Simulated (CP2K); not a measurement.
# InHClOF (SMILES [OH][In]([F])[Cl]): PM3

Aim: the energy change on altering one bond length of InHClOF at PM3, from 2 runs. 

The calculation is run with CP2K 2026.2.

1 further run of the same task is left out (it didn't finish).

**1. The system as given**

InHClOF has 5 atoms, charge 0, and is taken as a singlet. SMILES: `[OH][In]([F])[Cl]`. The shape comes from GFN2-xTB, which is rough for such elements, and wasn't checked as a minimum. This is one conformer, not always the lowest.

Bond lengths: O1–In2 1.942 Å, In2–F3 1.953 Å, In2–Cl4 2.285 Å, O1–H5 0.959 Å. Angles: O1–In2–F3 115.5°, O1–In2–Cl4 122.1°, F3–In2–Cl4 122.4°, In2–O1–H5 110.9°.

**2. Energy and forces at PM3**

The input, mol.inp:

```
&FORCE_EVAL
 METHOD Quickstep
 &DFT
  CHARGE 0
  MULTIPLICITY 1
  # Quickstep
  &QS
   METHOD PM3
   EPS_DEFAULT 1.0E-10
   &SE
    &COULOMB
     CUTOFF [angstrom] 50
     RC_RANGE [angstrom] 0
    &END COULOMB
    &EXCHANGE
     CUTOFF [angstrom] 50
     RC_RANGE [angstrom] 0
    &END EXCHANGE
   &END SE
  &END QS
  # cluster boundary conditions
  &POISSON
   PERIODIC NONE
   POISSON_SOLVER ANALYTIC
  &END POISSON
  &SCF
   SCF_GUESS ATOMIC
   EPS_SCF 1.0E-06
   MAX_SCF 150
   &DIAGONALIZATION
    ALGORITHM STANDARD
   &END DIAGONALIZATION
   &MIXING
    METHOD DIRECT_P_MIXING
    ALPHA 0.4
   &END MIXING
  &END SCF
  &PRINT
   &MOMENTS
    PERIODIC F
    REFERENCE COM
    MAX_MOMENT 1
   &END MOMENTS
   &MO ON
    ENERGIES T
    OCCUPATION_NUMBERS T
    NDIGITS 6
    &EACH
     QS_SCF 0
    &END EACH
    ADD_LAST NUMERIC
   &END MO
   &HIRSHFELD OFF
   &END HIRSHFELD
  &END PRINT
 &END DFT
 &SUBSYS
  &CELL
   ABC [angstrom] 11 11.4 10.2
   PERIODIC NONE
  &END CELL
  &COORD
   O      5.778250     6.960090     5.410020
   In     5.641400     5.030620     5.241480
   F      7.014690     4.004420     6.177500
   Cl     3.985310     4.033690     4.022500
   H      5.073040     7.395580     4.928510
  &END COORD
 &END SUBSYS
 # extra output
 &PRINT
  &FORCES ON
  &END FORCES
 &END PRINT
&END FORCE_EVAL

&GLOBAL
 PROJECT_NAME mol
 RUN_TYPE ENERGY_FORCE
 PRINT_LEVEL MEDIUM
&END GLOBAL
```

Launch:

```console
OMP_NUM_THREADS=1 cp2k.psmp -i mol.inp > mol.out 2>&1
```

Output, shortened:

```text
CP2K| version string:                                       CP2K version 2026.2
[...]
 GLOBAL| Method name                                                        CP2K
[...]
 GLOBAL| Run type                                                   ENERGY_FORCE
[...]
                             - Atoms:                                          5
[...]
                             - Spherical basis functions:                     17
[...]
 Number of electrons:                                                         24
[...]
     1 P_Mix/Diag. 0.40E+00    0.0     0.58354232       -38.0995142924 -3.81E+01
[...]
    19 DIIS/Diag.  0.32E-06    0.0     0.00000057       -41.1904811631 -2.78E-12
  *** SCF run converged in    19 steps ***
  Core-core repulsion energy [eV]:                            988.79332290133016
  Core Hamiltonian energy [eV]:                             -1838.11625412841431
  Two-electron integral energy [eV]:                         -543.05412587757917
  Electronic energy [eV]:                                   -2109.64331706720395
  Total energy [eV]:                                        -1120.84999416587380
  Atomic reference energy [eV]:                              1116.53616135292964
  Heat of formation [kcal/mol]:                               -99.47935580344532
[...]
 SE_DIPOLE| Moment [Debye]          2.27602350      -0.87703767       1.57481253
 SE_DIPOLE| Derivative [a.u.]       0.00000000       0.00000000       0.00000000
 ENERGY| Total FORCE_EVAL ( QS ) energy [hartree]            -41.190481163119458
 FORCES| Atomic forces [hartree/bohr]
 FORCES|   Atom     x               y               z               |f|
 FORCES|      1 -9.10086403E-03  3.88545959E-02 -4.91710355E-03   4.02079999E-02
 FORCES|      2  1.07138882E-03 -4.56062837E-02 -1.02010935E-03   4.56302707E-02
 FORCES|      3 -8.35730576E-03  6.22168715E-03 -5.68707251E-03   1.18699934E-02
 FORCES|      4  5.08836785E-03  8.24213161E-04  3.68241265E-03   6.33490154E-03
 FORCES|      5  1.12984131E-02 -2.94212488E-04  7.94187277E-03   1.38135456E-02
 FORCES| Sum    -1.11022302E-16 -1.11022302E-16  2.77555756E-16
 FORCES| Total atomic force                                       3.18887286E-16
[...]
```

Run time: 0.26 s. Hardware: 1 thread of Arm Neoverse V1, shared host.

**3. The distorted shape at the same level**

The input, molecule.inp:

```
&GLOBAL
  PROJECT molecule
  RUN_TYPE ENERGY_FORCE
  PRINT_LEVEL MEDIUM
&END GLOBAL

&FORCE_EVAL
  METHOD QUICKSTEP
  &DFT
    CHARGE 0
    MULTIPLICITY 1
    # Quickstep
    &QS
      METHOD PM3
      EPS_DEFAULT 1.0E-10
      &SE
        &COULOMB
          CUTOFF [angstrom] 50
          RC_RANGE [angstrom] 0
        &END COULOMB
        &EXCHANGE
          CUTOFF [angstrom] 50
          RC_RANGE [angstrom] 0
        &END EXCHANGE
      &END SE
    &END QS
    # no periodic images
    &POISSON
      PERIODIC NONE
      POISSON_SOLVER ANALYTIC
    &END POISSON
    &SCF
      SCF_GUESS ATOMIC
      EPS_SCF 1.0E-06
      MAX_SCF 150
      &DIAGONALIZATION
        ALGORITHM STANDARD
      &END DIAGONALIZATION
      &MIXING
        METHOD DIRECT_P_MIXING
        ALPHA 0.4
      &END MIXING
    &END SCF
    # extra output
    &PRINT
      &MOMENTS
        PERIODIC F
        REFERENCE COM
        MAX_MOMENT 1
      &END MOMENTS
      &MO ON
        ENERGIES T
        OCCUPATION_NUMBERS T
        NDIGITS 6
        &EACH
          QS_SCF 0
        &END EACH
        ADD_LAST NUMERIC
      &END MO
      &HIRSHFELD OFF
      &END HIRSHFELD
    &END PRINT
  &END DFT
  # atoms, cell and kinds
  &SUBSYS
    &CELL
      ABC [angstrom] 11 11.5 10.2
      PERIODIC NONE
    &END CELL
    &COORD
      O      5.778250     6.933890     5.410020
      In     5.641400     5.004420     5.241480
      F      7.014690     3.978220     6.177500
      Cl     3.985310     4.007490     4.022500
      H      4.826251     7.521780     4.760005
    &END COORD
  &END SUBSYS
  # extra output
  &PRINT
    &FORCES ON
    &END FORCES
  &END PRINT
&END FORCE_EVAL
```

Launch:

```console
OMP_NUM_THREADS=1 cp2k.psmp -i molecule.inp -o molecule.out
```

Output, shortened:

```text
CP2K| version string:                                       CP2K version 2026.2
[...]
 GLOBAL| Method name                                                        CP2K
[...]
 GLOBAL| Run type                                                   ENERGY_FORCE
[...]
                             - Atoms:                                          5
[...]
                             - Spherical basis functions:                     17
[...]
 Number of electrons:                                                         24
[...]
     1 P_Mix/Diag. 0.40E+00    0.0     0.57443158       -38.2279747087 -3.82E+01
[...]
    20 DIIS/Diag.  0.12E-06    0.0     0.00000021       -41.1324917283 -1.28E-12
  *** SCF run converged in    20 steps ***
  Core-core repulsion energy [eV]:                            972.29673136911390
  Core Hamiltonian energy [eV]:                             -1834.45841218587566
  Two-electron integral energy [eV]:                         -514.22068115611376
  Electronic energy [eV]:                                   -2091.56875276393248
  Total energy [eV]:                                        -1119.27202139481869
  Atomic reference energy [eV]:                              1116.53616135292964
  Heat of formation [kcal/mol]:                               -63.09043635600722
[...]
 SE_DIPOLE| Moment [Debye]          2.43450882      -1.22337028       1.67330009
 SE_DIPOLE| Derivative [a.u.]       0.00000000       0.00000000       0.00000000
 ENERGY| Total FORCE_EVAL ( QS ) energy [hartree]            -41.132491728278779
 FORCES| Atomic forces [hartree/bohr]
 FORCES|   Atom     x               y               z               |f|
 FORCES|      1 -7.51031694E-02  8.24368484E-02 -4.98853035E-02   1.22167359E-01
 FORCES|      2 -1.78572507E-03 -3.80667612E-02 -2.75494829E-03   3.82080733E-02
 FORCES|      3 -8.07462415E-03  6.18349800E-03 -5.48690251E-03   1.15560072E-02
 FORCES|      4  4.71087740E-03  3.29166300E-04  3.39358269E-03   5.81524890E-03
 FORCES|      5  8.02526412E-02 -5.08827514E-02  5.47335716E-02   1.09659950E-01
 FORCES| Sum    -2.22044605E-16  3.05311332E-16 -2.49800181E-16
 FORCES| Total atomic force                                       4.52679739E-16
[...]
```

It took 0.26 s on 1 thread of Arm Neoverse V1, shared host.

**4. Outcome**

At PM3:

| quantity | value |
| --- | --- |
| first shape: total energy | -41.19048 Eh |
| first shape: dipole moment | 2.90 D |
| first shape: HOMO energy | -11.28 eV |
| first shape: heat of formation at this unrelaxed shape | -99.5 kcal/mol |
| first shape: largest force on an atom | 2.346 eV/Å |
| distorted shape: total energy | -41.13249 Eh |
| distorted shape: dipole moment | 3.20 D |
| distorted shape: HOMO energy | -11.23 eV |
| distorted shape: heat of formation at this unrelaxed shape | -63.1 kcal/mol |
| distorted shape: largest force on an atom | 6.282 eV/Å |
| energy change with the O1–H5 bond stretched from 0.959 to 1.294 Å | 1.578 eV |

What this shows: With the O1–H5 bond stretched from 0.959 to 1.294 Å the energy rises by 1.58 eV (152 kJ/mol). The first shape isn't relaxed at this level, so the change isn't measured from a minimum. The largest force (first shape) is 2.35 eV/Å: the shape isn't a stationary point for this species at this level.
